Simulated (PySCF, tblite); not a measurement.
# C5H12GeO2: geometry, infrared bands and NMR shifts

Wanted: the infrared bands and NMR shifts of C5H12GeO2 (`CO[C@](C)([GeH3])C(C)=O`), by calculation.

The runs use tblite 0.8.0 and PySCF 2.14.0, with density-fitted response routines of our own; the level of theory stands in each step. All values are computed, except where a source is named. Atoms count from 0, in the outputs and in this text.

## Step 1: The starting structure

20 atoms, charge 0, multiplicity 1; geometry from: force field or distance geometry start.

Bonds of the start (Å): C0–O1 1.39, O1–C2 1.38, C2–C3 1.51, C2–Ge4 1.98, C2–C5 1.46, C5–C6 1.48, C5–O7 1.23, C0–H8 1.10, C0–H9 1.14, C0–H10 1.12, C3–H11 1.14, C3–H12 1.12, C3–H13 1.11, Ge4–H14 1.56, Ge4–H15 1.53, Ge4–H16 1.55, C6–H17 1.11, C6–H18 1.14, C6–H19 1.12.

## Step 2: Optimising the geometry with GFN2-xTB

The job: settings as JSON, then the geometry in Å.

```
{"job": {"kind": "relax", "xc": "GFN2-xTB", "basis": "xTB"}, "charge": 0, "multiplicity": 1}
C     -0.181900    -2.051000    -0.166600
O      0.276100    -0.953800    -0.889700
C     -0.210600     0.206600    -0.332500
C     -1.719800     0.243600    -0.269500
Ge     0.255200     1.746100    -1.481500
C      0.473400     0.490400     0.929100
C      1.610600    -0.276500     1.491600
O      0.097200     1.457600     1.585500
H      0.065500    -2.078400     0.899900
H     -1.324000    -2.069100    -0.187400
H      0.169700    -3.010700    -0.623300
H     -2.110900     0.090600     0.789400
H     -2.063500     1.275500    -0.536500
H     -2.228200    -0.425100    -0.988000
H     -0.180800     2.994100    -0.650300
H      1.770000     1.842700    -1.705700
H     -0.575600     1.762800    -2.786000
H      2.111800    -0.917500     0.736900
H      2.393200     0.511700     1.744900
H      1.367400    -0.828800     2.436800
```

The run is started by

```sh
OMP_NUM_THREADS=1 python probes_run.py task.json out
```

The driver reads the jobs from task.json and runs them one after another.

What it wrote:

```text
step      E/eV     max force
  0    -730.05277    2.624
  1    -730.37777    2.265
  2    -730.45798    1.738
  3    -730.51268    0.464
  4    -730.54926    0.645
  5    -730.57698    0.552
  6    -730.60125    0.364
  7    -730.62244    0.382
  8    -730.64200    0.351
  9    -730.65916    0.353
 10    -730.67575    0.364
 11    -730.68866    0.254
 12    -730.69798    0.216
 13    -730.70544    0.180
 14    -730.71244    0.260
 15    -730.72046    0.268
 16    -730.73002    0.238
 17    -730.74058    0.241
 18    -730.75127    0.224
 19    -730.76087    0.240
 20    -730.76851    0.259
 21    -730.77495    0.191
 22    -730.78148    0.189
 23    -730.78920    0.225
 24    -730.79941    0.378
 25    -730.81241    0.407
 26    -730.82546    0.262
 27    -730.83481    0.188
 28    -730.84080    0.165
 29    -730.84558    0.229
 30    -730.85018    0.202
 31    -730.85399    0.171
 32    -730.85656    0.158
 33    -730.85848    0.115
 34    -730.86063    0.105
 35    -730.86268    0.123
 36    -730.86443    0.087
 37    -730.86541    0.078
 38    -730.86634    0.082
 39    -730.86761    0.105
 40    -730.86920    0.116
 41    -730.87064    0.092
 42    -730.87165    0.068
 43    -730.87246    0.064
 44    -730.87339    0.081
 45    -730.87438    0.081
 46    -730.87517    0.053
 47    -730.87573    0.048
 48    -730.87624    0.054
 49    -730.87678    0.057
 50    -730.87728    0.056
 51    -730.87769    0.044
 52    -730.87796    0.035
 53    -730.87821    0.049
 54    -730.87857    0.054
 55    -730.87893    0.045
 56    -730.87929    0.045
 57    -730.87959    0.038
 58    -730.87984    0.033
 59    -730.88005    0.032
 60    -730.88023    0.027
 61    -730.88040    0.035
 62    -730.88061    0.044
 63    -730.88083    0.041
 64    -730.88107    0.041
 65    -730.88133    0.053
 66    -730.88161    0.055
 67    -730.88185    0.039
 68    -730.88200    0.031
 69    -730.88208    0.018
 70    -730.88212    0.014
 71    -730.88217    0.013
 72    -730.88221    0.020
 73    -730.88226    0.023
 74    -730.88230    0.019
 75    -730.88234    0.021
 76    -730.88239    0.016
 77    -730.88242    0.011
 78    -730.88245    0.011
 79    -730.88248    0.016
 80    -730.88252    0.019
 81    -730.88258    0.019
 82    -730.88264    0.017
 83    -730.88269    0.013
 84    -730.88273    0.016
 85    -730.88279    0.018
 86    -730.88285    0.020
 87    -730.88291    0.019
 88    -730.88295    0.017
 89    -730.88298    0.013
 90    -730.88302    0.019
 91    -730.88307    0.018
 92    -730.88310    0.010
```

The steps of the relaxation: (not every step is listed)

```
step  energy from step 0 (eV)  largest force (eV/Å)
   0                   0.0000                2.6240
   1                  -0.3250                2.2653
   2                  -0.4052                1.7376
   3                  -0.4599                0.4640
   4                  -0.4965                0.6449
   5                  -0.5242                0.5524
   6                  -0.5485                0.3637
   7                  -0.5697                0.3815
   8                  -0.5892                0.3515
  15                  -0.6677                0.2683
  22                  -0.7287                0.1894
  29                  -0.7928                0.2291
  36                  -0.8117                0.0870
  43                  -0.8197                0.0643
  50                  -0.8245                0.0560
  57                  -0.8268                0.0383
  64                  -0.8283                0.0406
  71                  -0.8294                0.0134
  78                  -0.8297                0.0108
  85                  -0.8300                0.0177
  87                  -0.8301                0.0186
  88                  -0.8302                0.0171
  89                  -0.8302                0.0134
  90                  -0.8302                0.0188
  91                  -0.8303                0.0179
  92                  -0.8303                0.0099
```

Close pairs (by a distance rule), those that changed most:

```
   bond  before (Å)  after (Å)  change (Å)
Ge4–H14       1.562      1.495      -0.067
Ge4–H16       1.547      1.495      -0.052
 C6–H18       1.139      1.088      -0.051
 C3–H11       1.139      1.089      -0.050
  C0–H9       1.142      1.094      -0.048
  O1–C2       1.376      1.419      +0.043
Ge4–H15       1.534      1.493      -0.041
  C2–C5       1.463      1.500      +0.037
```

The final coordinates are the input of the step that follows.

## Step 3: Infrared spectrum with GFN2-xTB

The job: settings as JSON, then the geometry in Å.

```
{"job": {"kind": "ir", "xc": "GFN2-xTB", "basis": "xTB"}, "charge": 0, "multiplicity": 1}
C     -0.257006    -2.153147    -0.242642
O      0.160051    -0.928830    -0.806267
C     -0.329708     0.248421    -0.183244
C     -1.847074     0.329425    -0.091449
Ge     0.399389     1.602947    -1.481639
C      0.331953     0.610786     1.113432
C      1.674055    -0.012916     1.396065
O     -0.162041     1.440930     1.845657
H     -0.128481    -2.161976     0.843577
H     -1.303441    -2.367273    -0.480993
H      0.373396    -2.921963    -0.687293
H     -2.238905    -0.403895     0.612304
H     -2.120077     1.320105     0.264739
H     -2.291963     0.162722    -1.071073
H      0.158908     3.010688    -1.039356
H      1.864696     1.374048    -1.656355
H     -0.278712     1.362099    -2.791662
H      2.111558    -0.425988     0.490998
H      2.331583     0.734841     1.834504
H      1.546671    -0.810344     2.127662
```

What it wrote:

```text
mode    cm-1     km/mol
  1      44.8      7.41
  2      85.0      1.15
  3     104.7      0.44
  4     113.1      0.09
  5     130.4      2.26
  6     151.7      2.24
  7     157.6      0.21
  8     208.3      0.10
  9     237.0      5.99
 10     264.4      8.36
 11     320.9      7.48
 12     342.3      1.14
 13     449.9     33.62
 14     474.1     21.08
 15     509.4     25.24
 16     541.9     10.65
 17     554.5     23.38
 18     654.0      0.18
 19     739.7    419.23
 20     763.6     52.92
 21     825.0    110.30
 22     841.8     98.52
 23     908.5     14.29
 24     982.3     29.34
 25     994.2     11.39
 26    1042.8     35.31
 27    1074.4      9.72
 28    1091.6     87.84
 29    1123.3     13.10
 30    1139.1     62.53
 31    1185.3     13.64
 32    1214.5    103.36
 33    1365.1     38.25
 34    1388.0     11.64
 35    1401.2      0.30
 36    1445.4      7.54
 37    1455.9      6.05
 38    1468.8      1.11
 39    1473.8      9.88
 40    1485.8      5.44
 41    1497.3      0.89
 42    1720.8    296.02
 43    1985.2     77.82
 44    2081.6    429.04
 45    2087.6    425.87
 46    2936.1     40.30
 47    2953.7     34.46
 48    3008.0      5.17
 49    3008.9     39.37
 50    3011.6     25.06
 51    3019.1     16.15
 52    3030.9      4.95
 53    3033.0      8.00
 54    3042.0     13.37
```

Hardware: 1 thread of Intel Xeon Platinum 8259CL at 2.50GHz, shared host.

The strongest bands and the atoms that carry them (share of the mass-weighted mode):

```
cm⁻¹  km/mol                         atoms
 740   419.2  H14 34 %, H15 32 %, H16 29 %
 825   110.3  H14 54 %, H16 24 %, H15 19 %
 842    98.5            H15 47 %, H16 41 %
1092    87.8     C2 24 %, C5 14 %, C3 13 %
1214   103.4              C2 37 %, C5 37 %
1721   296.0              C5 61 %, O7 37 %
2082   429.0            H16 58 %, H14 37 %
2088   425.9            H15 67 %, H14 26 %
```

## Step 4: NMR shieldings: PBE0/pcSseg-1

Same as in step 3 but for these lines:

```diff
@@ -1,2 +1,2 @@
-{"job": {"kind": "ir", "xc": "GFN2-xTB", "basis": "xTB"}, "charge": 0, "multiplicity": 1}
+{"job": {"kind": "nmr", "xc": "PBE0", "basis": "pcSseg-1"}, "charge": 0, "multiplicity": 1}
 C     -0.257006    -2.153147    -0.242642
```

Method: GIAO PBE0/pcSseg-1 NMR shielding, non-relativistic, gas phase.

What it wrote:

```text
coarse grid: 73344 points
cycle   1  E = -2424.0489022930  dE =  3.113e-01  |g| = 1.243e+00  |ddm| = 3.994e+00
cycle   2  E = -2423.5898049357  dE =  4.591e-01  |g| = 1.958e+00  |ddm| = 2.863e+00
cycle   3  E = -2424.2197452958  dE = -6.299e-01  |g| = 4.246e-01  |ddm| = 2.362e+00
cycle   4  E = -2424.2511158129  dE = -3.137e-02  |g| = 1.025e-01  |ddm| = 4.017e-01
cycle   5  E = -2424.2524820363  dE = -1.366e-03  |g| = 3.699e-02  |ddm| = 1.038e-01
cycle   6  E = -2424.2527170397  dE = -2.350e-04  |g| = 8.742e-03  |ddm| = 3.550e-02
cycle   7  E = -2424.2527290396  dE = -1.200e-05  |g| = 1.991e-03  |ddm| = 9.085e-03
cycle   8  E = -2424.2527297927  dE = -7.530e-07  |g| = 6.364e-04  |ddm| = 2.391e-03
final grid: 155960 points
cycle   9  E = -2424.2528324984  dE =  1.885e-08  |g| = 1.075e-03  |ddm| = 3.028e-03
cycle  10  E = -2424.2528319438  dE =  5.546e-07  |g| = 2.049e-03  |ddm| = 2.443e-03
cycle  11  E = -2424.2528327118  dE = -7.681e-07  |g| = 2.005e-04  |ddm| = 1.748e-03
cycle  12  E = -2424.2528327201  dE = -8.243e-09  |g| = 1.978e-05  |ddm| = 1.830e-04
cycle  13  E = -2424.2528327202  dE = -8.367e-11  |g| = 7.269e-06  |ddm| = 2.493e-05
converged SCF energy = -2424.2528327202

GIAO shielding tensors (ppm)
atom      isotropic    diamagn.    paramagn.     s11        s22        s33       span
  0 C      130.715     246.301    -115.586     98.312    111.357    182.477     84.165
  1 O      293.454     400.346    -106.893    261.106    289.785    329.470     68.364
  2 C       95.587     250.745    -155.159     80.154     87.674    118.931     38.777
  3 C      170.129     246.957     -76.827    155.170    171.864    183.354     28.184
  4 Ge    1500.419    2756.285   -1255.866   1396.435   1435.465   1669.357    272.923
  5 C      -31.113     250.980    -282.093   -107.138    -78.843     92.644    199.782
  6 C      162.800     253.286     -90.486    139.399    158.676    190.325     50.926
  7 O     -312.648     401.009    -713.657   -904.669   -393.313    360.038   1264.706
  8 H       28.846      31.809      -2.963     24.192     27.523     34.823     10.631
  9 H       27.977      30.374      -2.397     23.348     26.051     34.532     11.184
 10 H       27.923      29.682      -1.759     24.040     25.071     34.658     10.617
 11 H       30.045      31.120      -1.075     25.243     28.554     36.339     11.096
 12 H       29.276      30.957      -1.681     25.254     27.367     35.207      9.953
 13 H       30.555      31.158      -0.604     26.311     29.061     36.291      9.980
 14 H       28.097      29.882      -1.785     21.197     23.265     39.828     18.630
 15 H       28.000      30.084      -2.084     21.190     24.428     38.383     17.193
 16 H       28.097      30.132      -2.035     21.672     23.745     38.873     17.200
 17 H       28.259      32.586      -4.327     24.614     29.000     31.163      6.549
 18 H       29.769      29.376       0.392     26.707     27.107     35.492      8.784
 19 H       29.905      29.963      -0.058     26.320     28.403     34.992      8.672
```

Run time: 80 s. Hardware: 1 thread of Intel Xeon Platinum 8259CL at 2.50GHz, shared host; peak memory 1.1 GiB.

Shifts follow as δ = σ(reference) − σ, with reference shieldings (ppm) from runs at the same level and on the same kind of geometry: 1H TMS 31.72, 13C TMS 186.9, 17O H2O 336.1, 73Ge GeMe4 1331. The references are single molecules in the gas phase, so shifts against H2O, NH3, PH3, H3PO4 or CFCl3 are not on the usual liquid scales and can be off by tens of ppm. Atoms listed in one row are averaged.

```
        atoms                                                       environment  σ (ppm)  δ (ppm)
           C5                                            ketone carbonyl carbon    -31.1    218.0
           C2  fully substituted sp3 carbon bonded to Ge and O, α to a carbonyl     95.6     91.3
           C0                                         methyl carbon bonded to O    130.7     56.2
           C6                                     methyl carbon α to a carbonyl    162.8     24.1
           C3                                                     methyl carbon    170.1     16.8
H14, H15, H16                               hydrogen on a germanium bonded to C    28.06     3.65
  H8, H9, H10                           hydrogen on a methyl carbon bonded to O    28.25     3.47
H17, H18, H19                       hydrogen on a methyl carbon α to a carbonyl    29.31     2.41
H11, H12, H13                                       hydrogen on a methyl carbon    29.96     1.76
           O7                                                     ketone oxygen   -312.6    648.7
           O1                                                      ether oxygen    293.5     42.6
          Ge4                                        germanium bonded to C, 3 H     1500     -169
```

The run also stored atomic charges by several schemes (e):

```
atoms  Mulliken    IAO  Hirshfeld  ESP fit
   C0     -0.02  -0.20      -0.04    -0.18
   O1     -0.52  -0.40      -0.13    -0.34
   C2     -0.42  -0.03       0.01     0.23
   C3     -0.14  -0.43      -0.13    -0.53
  Ge4      0.35   0.51       0.30     0.16
   C5      0.22   0.36       0.15     0.66
   C6     -0.24  -0.48      -0.13    -0.64
   O7     -0.37  -0.44      -0.24    -0.54
```

Mayer bond orders: C0–O1 0.92, O1–C2 0.86, C2–C3 1.01, C2–Ge4 0.79, C2–C5 0.87, C5–C6 1.01, C5–O7 1.99.

The fields below are evaluated on a grid from the run's orbitals.

Frontier orbitals at PBE0/pcSseg-1, with the share of their density that lies nearest to each atom:

```
orbital  energy (eV)                    lies on
   HOMO        -6.88  O7 45 %; O1 14 %; C2 11 %
   LUMO        -0.73  C5 37 %; O7 25 %; Ge4 7 %
```

ELF in a plane through or near 6 of the atoms.

Values, 10 rows by 14 columns:
```
0.00 0.00 0.00 0.00 0.00 0.00 0.00 0.00 0.00 0.00 0.00 0.00 0.00 0.00
0.00 0.00 0.00 0.00 0.00 0.00 0.00 0.03 0.07 0.00 0.00 0.00 0.00 0.00
0.00 0.00 0.00 0.00 0.00 0.00 0.16 0.99 0.99 0.14 0.02 0.00 0.00 0.00
0.00 0.00 0.58 0.92 0.32 0.01 0.09 0.54 0.60 0.94 0.94 0.01 0.00 0.00
0.00 0.06 1.00 1.00 0.86 0.22 0.56 0.59 0.36 0.28 0.04 0.00 0.00 0.00
0.00 0.00 0.23 0.43 0.22 0.55 0.17 0.45 0.03 0.96 0.99 0.16 0.00 0.00
0.00 0.00 0.00 0.01 0.02 0.50 0.60 0.17 0.14 0.58 0.48 0.02 0.00 0.00
0.00 0.00 0.00 0.00 0.27 1.00 0.96 0.05 0.51 0.97 0.09 0.00 0.00 0.00
0.00 0.00 0.00 0.00 0.00 0.04 0.02 0.00 0.00 0.00 0.00 0.00 0.00 0.00
0.00 0.00 0.00 0.00 0.00 0.00 0.00 0.00 0.00 0.00 0.00 0.00 0.00 0.00
```
The map spans 11.3 Å across and 11.1 Å up, centred on the molecule. Atoms in the plane (x, y in Å): C2 (-0.4, -0.2), C6 (1.0, 1.9), H8 (2.2, -0.6), H13 (-1.1, -2.3), H14 (-3.0, 0.9), H18 (0.7, 2.9).

log10 of the density (e/Å³) in the same plane.

Ten even steps from '0' (-4.0) to '9' (1.7):
```
0000000000000000000000000000
0000000000000000000000000000
0000000000001222221100000000
0000000000012344443210000000
0000001111123456654321000000
0001222222234567765542100000
0012334443344567976643210000
0123455554455667776543210000
0123556665556666655432110000
0123455665667776544443210000
0012344555678876556654320000
0011233344567765566764321000
0001122335666655566553210000
0000012245676554555542110000
0000001234665444455432100000
0000000123444333333321000000
0000000011222211121100000000
0000000000000000000000000000
0000000000000000000000000000
0000000000000000000000000000
```
The map spans 11.3 Å across and 11.1 Å up, centred on the molecule. Atoms in the plane (x, y in Å): C2 (-0.4, -0.2), C6 (1.0, 1.9), H8 (2.2, -0.6), H13 (-1.1, -2.3), H14 (-3.0, 0.9), H18 (0.7, 2.9).

On the surface of density 0.002 e/bohr³ the electrostatic potential runs from -1.72 V near O7 to 1.01 V near H8.

## Step 5: Results

| quantity | value |
| --- | --- |
| strongest single infrared mode (GFN2-xTB) | 2082 cm⁻¹, 429 km/mol |
| zero-point energy (GFN2-xTB) | 96.0 kcal/mol |
| 13C shifts against TMS (PBE0/pcSseg-1) | 218.0, 91.3, 56.2, 24.1, 16.8 ppm |
| 1H shifts against TMS (PBE0/pcSseg-1, means over atoms taken as alike) | 3.65, 3.47, 2.41, 1.76 ppm |
| 17O shifts against H2O (PBE0/pcSseg-1) | 648.7, 42.6 ppm |
| 73Ge shifts against GeMe4 (PBE0/pcSseg-1) | -169 ppm |
| surface potential, least and greatest | -1.72 V and 1.01 V |

In words: The optimisation took 92 steps and gained 0.830 eV; among the close pairs (by a distance rule), Ge4–H14 changed most, from 1.562 to 1.495 Å. All 54 modes are real, so the xTB geometry is a minimum. The strongest single mode, at 2082 cm⁻¹, moves mainly H16 and H14. GFN2-xTB is a fitted tight-binding method: band positions and strengths are rough. Its intensities can rank the bands wrongly. C5 (ketone carbonyl carbon) lies farthest downfield among carbon, at 218.0 ppm; the double bond to the heteroatom, with no lone-pair donor beside it, deshields it most. At PBE0/pcSseg-1: The widest tensor belongs to O7: span 1265 ppm, with a paramagnetic part of -714 ppm. At PBE0/pcSseg-1, counted by nearest atom on the grid, the HOMO lies on O7 45 %; O1 14 %, the LUMO on C5 37 %; O7 25 %. Spin-orbit coupling is left out, which matters for shieldings and couplings at and beside the heavy atoms.
